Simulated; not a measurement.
**Pr (bcc): the equilibrium volume**

Method: DFT r²SCAN, scalar-relativistic, plane waves, PAW (the target; the first runs use scalar-relativistic PBE).

## (1) The structure to begin with

The structure is cubic, space group Im-3m (No. 229). The conventional cell has a = 4.103 Å, b = 4.103 Å, c = 4.103 Å, α = 90.00°, β = 90.00°, γ = 90.00°. Pr (site symmetry m-3m) is surrounded by 8 Pr at 3.55 Å.

As a file:

```
Pr
1.0
    -2.05156    2.05156    2.05156
     2.05156   -2.05156    2.05156
     2.05156    2.05156   -2.05156
Pr
1
Direct
  0.00000 0.00000 0.00000
```

Starting moments: Pr 2.00 μB.

## (2) The first run (PBE, 8×8×8 mesh)

Contents of input.yaml:

```yaml
crystal:
  lattice:
    - [-2.0515598875, 2.0515598875, 2.0515598875]
    - [2.0515598875, -2.0515598875, 2.0515598875]
    - [2.0515598875, 2.0515598875, -2.0515598875]
  atoms:
    - { symbol: Pr, position: [0.0, 0.0, 0.0], spin: 2.0 }
basis:
  ecutwfc: 420
  ecutrho_ratio: 4
kpoints:
  mp_grid: { grid: [8, 8, 8] }
hamiltonian:
  xc: pbe
scf:
  occupations: { method: gaussian, width: 0.05 }
output:
  forces: true
  stress: true
  eigenvalues: true
  populations: true
magnetization:
  spin_polarized: true
```

What time and memory should one allow on 2 threads of an x86-64 CPU, shared host?

About 4.4 s, with a peak of 0.44 GiB.
